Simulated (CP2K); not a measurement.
# SiHOF2 (SMILES [O][SiH](F)F) at UPade/TZVP-MOLOPT-PBE-GTH (core potential, ngrids 4)

Aim: the vertical doublet–quartet gap of SiHOF2 at UPade/TZVP-MOLOPT-PBE-GTH (core potential, ngrids 4), from 2 runs. 

The results are computed with CP2K 2026.2.

### Step 1. Starting point

SiHOF2 has 5 atoms, charge 0, and is taken as a doublet. As SMILES, `[O][SiH](F)F`. Geometry: relaxed at GFN2-xTB.

Bond lengths: O1–Si2 1.529 Å, Si2–F3 1.590 Å, Si2–F4 1.590 Å, Si2–H5 1.508 Å. Angles: O1–Si2–F3 123.9°, O1–Si2–F4 123.9°, F3–Si2–F4 100.8°, O1–Si2–H5 96.8°, F3–Si2–H5 103.9°, F4–Si2–H5 103.9°.

### Step 2. The energy at UPade/TZVP-MOLOPT-PBE-GTH (core potential, ngrids 4)

Input file run.inp:

```
&FORCE_EVAL
   METHOD Quickstep
   &DFT
      BASIS_SET_FILE_NAME BASIS_MOLOPT_UZH
      POTENTIAL_FILE_NAME GTH_POTENTIALS
      MULTIPLICITY 2
      LSD T
      &QS
         METHOD GPW
         EPS_DEFAULT 1.0E-10
      &END QS
      # real-space grids
      &MGRID
         CUTOFF 350
         REL_CUTOFF 40
         NGRIDS 4
      &END MGRID
      &POISSON
         PERIODIC NONE
         POISSON_SOLVER MULTIPOLE
      &END POISSON
      &SCF
         SCF_GUESS ATOMIC
         EPS_SCF 1.0E-06
         MAX_SCF 30
         &OT
            MINIMIZER DIIS
            PRECONDITIONER FULL_ALL
         &END OT
         &OUTER_SCF
            EPS_SCF 1.0E-06
            MAX_SCF 8
         &END OUTER_SCF
      &END SCF
      # functional
      &XC
         &XC_FUNCTIONAL PADE
         &END XC_FUNCTIONAL
      &END XC
      # extra output
      &PRINT
         &MOMENTS
            PERIODIC F
            REFERENCE COM
            MAX_MOMENT 1
         &END MOMENTS
         &MO_CUBES
            NLUMO 1
            NHOMO -1
            WRITE_CUBE F
         &END MO_CUBES
         &HIRSHFELD OFF
         &END HIRSHFELD
      &END PRINT
   &END DFT
   &SUBSYS
      &CELL
         ABC 8.8 9.4 9.7
         PERIODIC NONE
      &END CELL
      &COORD
         SCALED T
         O    0.43281080   0.54875213   0.63928608
         Si   0.49568125   0.50481277   0.49865309
         F    0.60195284   0.37029043   0.47465000
         F    0.39804716   0.50330319   0.36071392
         H    0.60126080   0.62970957   0.48024588
      &END COORD
      &KIND O
         BASIS_SET TZVP-MOLOPT-PBE-GTH-q6
         POTENTIAL GTH-PADE-q6
      &END KIND
      &KIND Si
         BASIS_SET TZVP-MOLOPT-PBE-GTH-q4
         POTENTIAL GTH-PADE-q4
      &END KIND
      &KIND F
         BASIS_SET TZVP-MOLOPT-PBE-GTH-q7
         POTENTIAL GTH-PADE-q7
      &END KIND
      &KIND H
         BASIS_SET TZVP-MOLOPT-PBE-GTH-q1
         POTENTIAL GTH-PADE-q1
      &END KIND
   &END SUBSYS
&END FORCE_EVAL
&GLOBAL
   PROJECT run
   RUN_TYPE ENERGY
   PRINT_LEVEL MEDIUM
&END GLOBAL
```

Command:

```console
$ OMP_NUM_THREADS=1 cp2k.psmp -i run.inp > run.out 2>&1
```

The program printed:

```text
CP2K| version string:                                       CP2K version 2026.2
[...]
 GLOBAL| Method name                                                        CP2K
[...]
 GLOBAL| Run type                                                         ENERGY
[...]
 DFT| Spin unrestricted (spin-polarized) Kohn-Sham calculation               UKS
 DFT| Multiplicity                                                             2
[...]
 DFT| Charge                                                                   0
[...]
 FUNCTIONAL| PADE:
 QS| Method:                                                                 GPW
[...]
 QS| Density cutoff [a.u.]:                                                175.0
[...]
 QS| Relative density cutoff [a.u.]:                                        20.0
[...]
                             - Atoms:                                          5
[...]
                             - Spherical basis functions:                     74
[...]
 Number of electrons:                                                         13
[...]
     1 OT DIIS     0.15E+00    0.5     0.08833565       -67.5672627564 -6.76E+01
[...]
     6 OT DIIS     0.15E+00    0.5     0.00000063       -68.9985097338 -1.15E-08
  *** SCF run converged in     6 steps ***
[...]
  Overlap energy of the core charge distribution:               0.00000011033123
  Self energy of the core charge distribution:               -179.18920147333736
  Core Hamiltonian energy:                                     50.38207090243281
  Hartree energy:                                              73.88945921179113
  Exchange-correlation energy:                                -14.08083848503398
  Total energy:                                               -68.99850973381616
[...]
                     Mulliken Population Analysis
 #  Atom  Element  Kind  Atomic population (alpha,beta) Net charge  Spin moment
       1     O        1         3.487225     2.827733    -0.314957     0.659492
       2     Si       2         1.588429     1.529789     0.881781     0.058640
       3     F        3         3.660735     3.644333    -0.305068     0.016401
       4     F        3         3.660623     3.644258    -0.304880     0.016365
       5     H        4         0.602989     0.353887     0.043124     0.249102
 # Total charge and spin       13.000000    12.000000     0.000000     1.000000
[...]
  Dipole moment [Debye]
    X=  0.6307188E+00 Y=  0.5118352E+00 Z= -0.4308216E+00  Total=      0.9194502
[...]
 HOMO - LUMO gap [eV] :    0.865955
 ENERGY| Total FORCE_EVAL ( QS ) energy [hartree]            -68.998509733816164
[...]
```

It took 24 s on 1 thread of Intel Xeon 6975P-C (Granite Rapids), shared host; peak memory 0.64 GiB.

### Step 3. The quartet at the same level

Input file gas.inp:

```
&GLOBAL
    PROJECT_NAME gas
    RUN_TYPE ENERGY
    PRINT_LEVEL MEDIUM
&END

&FORCE_EVAL
    METHOD Quickstep
    &DFT
        BASIS_SET_FILE_NAME BASIS_MOLOPT_UZH
        POTENTIAL_FILE_NAME GTH_POTENTIALS
        MULTIPLICITY 4
        SPIN_POLARIZED T
        &QS
            METHOD GPW
            EPS_DEFAULT 1.0E-10
        &END
        &MGRID
            CUTOFF 350
            REL_CUTOFF 40
            NGRIDS 4
        &END
        &POISSON
            PERIODIC NONE
            POISSON_SOLVER MULTIPOLE
        &END
        &SCF
            SCF_GUESS ATOMIC
            EPS_SCF 1.0E-06
            MAX_SCF 50
            &OT
                MINIMIZER CG
                PRECONDITIONER FULL_ALL
            &END
            &OUTER_SCF
                EPS_SCF 1.0E-06
                MAX_SCF 8
            &END
        &END
        &XC
            &XC_FUNCTIONAL PADE
            &END
        &END
        &PRINT
            &MOMENTS
                PERIODIC F
                REFERENCE COM
                MAX_MOMENT 1
            &END
            &MO_CUBES
                NLUMO 1
                NHOMO -1
                WRITE_CUBE F
            &END
            &HIRSHFELD OFF
            &END
        &END
    &END
    &SUBSYS
        &CELL
            ABC 8.8 9.4 9.7
            PERIODIC NONE
        &END
        &COORD
            SCALED T
            O    0.43281080   0.54875213   0.63928608
            Si   0.49568125   0.50481277   0.49865309
            F    0.60195284   0.37029043   0.47465000
            F    0.39804716   0.50330319   0.36071392
            H    0.60126080   0.62970957   0.48024588
        &END
        &KIND O
            BASIS_SET TZVP-MOLOPT-PBE-GTH-q6
            POTENTIAL GTH-PADE-q6
        &END
        &KIND Si
            BASIS_SET TZVP-MOLOPT-PBE-GTH-q4
            POTENTIAL GTH-PADE-q4
        &END
        &KIND F
            BASIS_SET TZVP-MOLOPT-PBE-GTH-q7
            POTENTIAL GTH-PADE-q7
        &END
        &KIND H
            BASIS_SET TZVP-MOLOPT-PBE-GTH-q1
            POTENTIAL GTH-PADE-q1
        &END
    &END
&END
```

Command:

```console
$ OMP_NUM_THREADS=1 cp2k.psmp -i gas.inp > gas.out 2>&1
```

The program printed:

```text
CP2K| version string:                                       CP2K version 2026.2
[...]
 GLOBAL| Method name                                                        CP2K
[...]
 GLOBAL| Run type                                                         ENERGY
[...]
 DFT| Spin unrestricted (spin-polarized) Kohn-Sham calculation               UKS
 DFT| Multiplicity                                                             4
[...]
 DFT| Charge                                                                   0
[...]
 FUNCTIONAL| PADE:
 QS| Method:                                                                 GPW
[...]
 QS| Density cutoff [a.u.]:                                                175.0
[...]
 QS| Relative density cutoff [a.u.]:                                        20.0
[...]
                             - Atoms:                                          5
[...]
                             - Spherical basis functions:                     74
[...]
 Number of electrons:                                                         14
[...]
     1 OT CG       0.15E+00    0.4     0.09182710       -67.0795518655 -6.71E+01
[...]
     2 OT CG       0.52E+00    0.5     0.00000097       -68.7065269112 -7.14E-10
  *** SCF run converged in     2 steps ***
[...]
  Overlap energy of the core charge distribution:               0.00000011033123
  Self energy of the core charge distribution:               -179.18920147333736
  Core Hamiltonian energy:                                     50.39987722616304
  Hartree energy:                                              74.05050261739223
  Exchange-correlation energy:                                -13.96770539170634
  Total energy:                                               -68.70652691115723
[...]
                     Mulliken Population Analysis
 #  Atom  Element  Kind  Atomic population (alpha,beta) Net charge  Spin moment
       1     O        1         3.498694     2.346595     0.154711     1.152099
       2     Si       2         2.648160     1.377646    -0.025806     1.270513
       3     F        3         3.621163     3.497140    -0.118303     0.124024
       4     F        3         3.619200     3.497269    -0.116469     0.121931
       5     H        4         0.612783     0.281350     0.105867     0.331433
 # Total charge and spin       14.000000    11.000000    -0.000000     3.000000
[...]
  Dipole moment [Debye]
    X=  0.2014992E+01 Y=  0.2820552E+01 Z=  0.2630382E-01  Total=      3.4664681
[...]
 HOMO - LUMO gap [eV] :    0.623875
 ENERGY| Total FORCE_EVAL ( QS ) energy [hartree]            -68.706526911157226
[...]
```

Wall time 47 s (1 thread of Intel Xeon 6975P-C (Granite Rapids), shared host); peak memory 0.64 GiB.

### Step 4. What came out

At UPade/TZVP-MOLOPT-PBE-GTH (core potential, ngrids 4):

```
                                        quantity         value
                           doublet: total energy  -68.99851 Eh
                          doublet: dipole moment        0.92 D
     doublet: HOMO energy (highest over α and β)      -8.77 eV
      doublet: LUMO energy (lowest over α and β)      -7.90 eV
                                   doublet: ⟨S²⟩         0.754
                           quartet: total energy  -68.70653 Eh
                          quartet: dipole moment        3.47 D
     quartet: HOMO energy (highest over α and β)      -1.82 eV
                                   quartet: ⟨S²⟩         3.756
vertical energy of the quartet above the doublet      7.945 eV
```

**Reading.** At this shape the quartet lies 7.95 eV (183 kcal/mol) above the doublet.
